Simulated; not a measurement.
# Ti2H: from a guess to a relaxed structure, part 2 of 2

Aim: relax a trial structure of Ti2H and see where it ends.

DFT PBE, scalar-relativistic, plane waves, PAW.

### Step 4. Spin check on a coarse mesh

File input.yaml:

```yaml
crystal:
  lattice:
    - [2.779593704, 0.0, 0.0]
    - [0.0, 2.779593704, 0.0]
    - [0.0, 0.0, 4.6934906826]
  atoms:
    - { symbol: Ti, position: [0.0, 0.0, 0.3144902386], spin: 1.0 }
    - { symbol: Ti, position: [0.5, 0.5, 0.8303434417], spin: 1.0 }
    - { symbol: H, position: [0.5, 0.5, 0.2531952897] }
basis:
  ecutwfc: 420
kpoints:
  mp_grid: { grid: [6, 6, 4] }
hamiltonian:
  xc: pbe
scf:
  occupations: { method: gaussian, width: 0.1 }
  lower_state_search: "off"
output:
  forces: true
  stress: true
  eigenvalues: true
  populations: true
magnetization:
  spin_polarized: true
```

Command:

```
$ dft run input.yaml --threads 1 --pin off --max-ram 2560MiB --backend cpu --events-out ev --progress --plain --runs-dir out
```

The program printed, shortened:

```text
[...]
SCF converged after 24 iterations
Magnetization: 0.5056 μB (12.7528 up, 12.2472 down)
Absolute magnetization: 0.5116 μB (∫|ρ↑−ρ↓|, with the PAW one-centre terms)
Spin contamination: 0.0196 ħ² per cell (⟨S²⟩ above its minimum at these occupations)
Per-site moments (μB) at R_I (Å): [(0.01880233926294655, 0.8193951485369947), (0.23608825953416476, 0.8186686235921291), (0.0003013554579575142, 0.8186686235921291)]
Free energy (F): -5015.784742 eV
[...]
E sigma→0 (E₀):  -5015.776735 eV
Entropy (-TS):   -0.016013 eV (-5.338 meV/atom)
Fermi energy:    13.097220 eV
[...]
--- Forces (eV/Å), atoms counted from 1 ---
  atom   1  Ti     0.00000000     0.00000000    -0.01428343
  atom   2  Ti    -0.00000000     0.00000000     0.01465116
  atom   3  H     -0.00000000     0.00000000    -0.00036769
[...]
--- Stress (GPa, compression-positive) ---
        0.439856      -0.000000      -0.000000
       -0.000000       0.439856      -0.000000
       -0.000000      -0.000000      -0.018560
  P = ⅓ Tr σ = 0.2871 GPa (2.871 kbar)
--- Band table (eV; the first three rows and the last of 60) ---
  k-point 0 ↑: bands = ["-43.7154", "-43.5140", "-20.1004", "-19.7118", "-19.7118", "-19.5636", "-19.5326", "-19.5326", "4.3751", "9.2175", "11.3811", "12.8373", "13.2356", "14.3009", "14.4352", "14.4352", "16.1058", "16.5921"]
[...]
--- Löwdin populations: 3 sites ---
  site symbol       q [e]    m [muB]
     0     Ti     11.7542     0.0380
     1     Ti     11.7710     0.4442
     2      H      1.2101    -0.0014
  spilling = 0.010591 (of n_electrons = 25.000000)
```

It took 20 s on 1 thread of AMD EPYC (Zen 3), shared host; peak memory 0.34 GiB.

Site by site:

```tsv
atom	moment in the atom's sphere (μB)	Löwdin electrons
Ti1	0.02	11.75
Ti2	0.24	11.77
H3	0.00	1.21
```

The Löwdin counts miss 0.26 of the 25 electrons, which the atomic orbitals do not span, so they are no charges.

The same cell is solved with trial moments on Ti. The largest site moment that stays is 0.24 μB and the cell's total 0.51 μB. The workflow keeps spin only above 0.25 μB on a site, so the next run goes without spin, although a moment survived, so a magnetic state may lie a little lower.

### Step 5. Full relaxation

The end of the coarse run is made exact in the group found at a tolerance of 0.06 Å and reduced to its primitive cell.

File input.yaml:

```yaml
crystal:
  lattice:
    - [2.779593704, 0.0, 0.0]
    - [0.0, 2.779593704, 0.0]
    - [0.0, 0.0, 4.6934906826]
  atoms:
    - { symbol: Ti, position: [0.0, 0.0, 0.3144902386] }
    - { symbol: Ti, position: [0.5, 0.5, 0.8303434417] }
    - { symbol: H, position: [0.5, 0.5, 0.2531952897] }
basis:
  ecutwfc: 420
kpoints:
  mp_grid: { grid: [16, 16, 10] }
hamiltonian:
  xc: pbe
scf:
  occupations: { method: gaussian, width: 0.1 }
output:
  forces: true
  stress: true
  eigenvalues: true
relax:
  adjacent_minimum: "off"
  f_tol: 0.01
  max_steps: 80
  cell: { stress_tol: 0.05 }
```

Command:

```
$ dft run input.yaml --threads 1 --pin off --max-ram 2560MiB --backend cpu --events-out ev --progress --plain --runs-dir out
```

The program printed, shortened:

```text
Warning: RAYON_NUM_THREADS=1 ignored (pool sized by the plan → 1); use --threads N
[...]
Pseudopotentials: kind: paw
Pseudopotential: Ti, paw, valence charge 12, recommended cutoff 420 eV (normal), Ti.paw
Pseudopotential: H, paw, valence charge 1, recommended cutoff 420 eV (normal), H.paw
Functional definition: PBE
[...]
Crystal: 3 atoms, lattice volume = 36.263 Å³
Basis set: ecut = 420 eV, 707 PW (Γ), exchange–correlation on 40×40×64 points (8 copies of the dense FFT grid, shifted against one another)
Bands: 17, of which v1, the nominal top of the filled ones, is band 13 counted from 1 (12 counted from 0)
Symmetry: 8 space group operations
Space group: P4mm (ITA 99), of the structure as read, at distance tolerance 3.3e-5 Å
k-points: 270 of 2560 (time reversal used)
[...]
        0.000000      -0.011316       0.000000
       -0.000000       0.000000       0.006893
  P = ⅓ Tr σ = -0.0052 GPa (-0.052 kbar)
--- Band table (eV; the first three rows and the last of 270) ---
  k-point 0: bands = ["-43.6276", "-43.5296", "-20.0697", "-19.6330", "-19.6330", "-19.5701", "-19.5172", "-19.5172", "4.3599", "9.2969", "11.5023", "12.9919", "13.2363", "14.3555", "14.4589", "14.4589", "16.0859"]
[...]
--- Relaxed structure (4 steps of the walk, 4 accepted, 1 SCFs on fresh bases) ---
  F+E_penalty+E_count = -5015.77313829 eV   max|allowed force component| = 2.393e-4 eV/Å   (the final SCF, on the basis selected at the relaxed cell)
  cell:  # Å, volume = 36.3523 Å³
    - [2.779831230873166, 4.104009174514222e-33, 1.2636275183624973e-18]
    - [4.104009174514222e-33, 2.779831230873166, 2.264280923869916e-32]
    - [2.1337017619433217e-18, 3.823357853947841e-32, 4.704300893698912]
  atoms:
    - { symbol: Ti, position: [-6.386054980954939e-19, -1.5474360645856556e-33, 0.312543669907988] }
    - { symbol: Ti, position: [0.5, 0.5, 0.8324891053575543] }
    - { symbol: H, position: [0.5, 0.5, 0.2529961947344578] }
```

It took 2.7 min on 1 thread of AMD EPYC (Zen 3), shared host; peak memory 0.51 GiB.

The steps of the relaxation:

```
step  energy from step 1 (eV/cell)  largest force component (eV/Å)  pressure (GPa)  volume (Å³)
   1                        0.0000                          0.0414            0.11        36.26
   2                       -0.0002                          0.0038           -0.29        36.45
   3                       -0.0004                          0.0030            0.02        36.35
   4                       -0.0004                          0.0002           -0.01        36.35
   5                       -0.0004                          0.0002           -0.01        36.35
```

Step 1 is the start. Step 5 repeats the geometry before it on a plane-wave basis chosen anew for that cell, so its energy need not be comparable with the rows above.

|  | before | after | change |
| --- | --- | --- | --- |
| a (Å) | 2.780 | 2.780 | 0.0 % |
| b (Å) | 2.780 | 2.780 | 0.0 % |
| c (Å) | 4.693 | 4.704 | +0.2 % |
| volume (Å³/atom) | 12.09 | 12.12 | +0.2 % |
| shortest distance (Å) | 1.985 | 1.978 | -0.3 % |
| space group (0.01 Å) | P4mm | P4mm | same |

The run keeps the 8 symmetry operations of the start, so it could not have lowered the symmetry.

### Step 6. Outcome

What follows sums up all 2 parts. Changes of volume or cell count from the first structure of part 1.

| quantity | value |
| --- | --- |
| symmetry at the end (tolerance 0.05 Å) | space group P4mm (No. 99) |
| conventional cell | a = 2.780 Å, b = 2.780 Å, c = 4.704 Å, α = 90.00°, β = 90.00°, γ = 90.00° |
| volume | 12.12 Å³/atom |
| energy over the elements (uncorrected; H, N, O, F and Cl as molecules) | -0.19 eV/atom |
| gap on the mesh | none (metal) |

In words: The space group P4mm (No. 99) is kept, and the volume per atom shrinks by 16.7 % from the first guess. It lies below the elements, which doesn't yet make it stable: competing phases were not computed in this session. No finished test with a distortion of lower symmetry is shown, so the end may be a saddle point. Other magnetic orders were not searched.
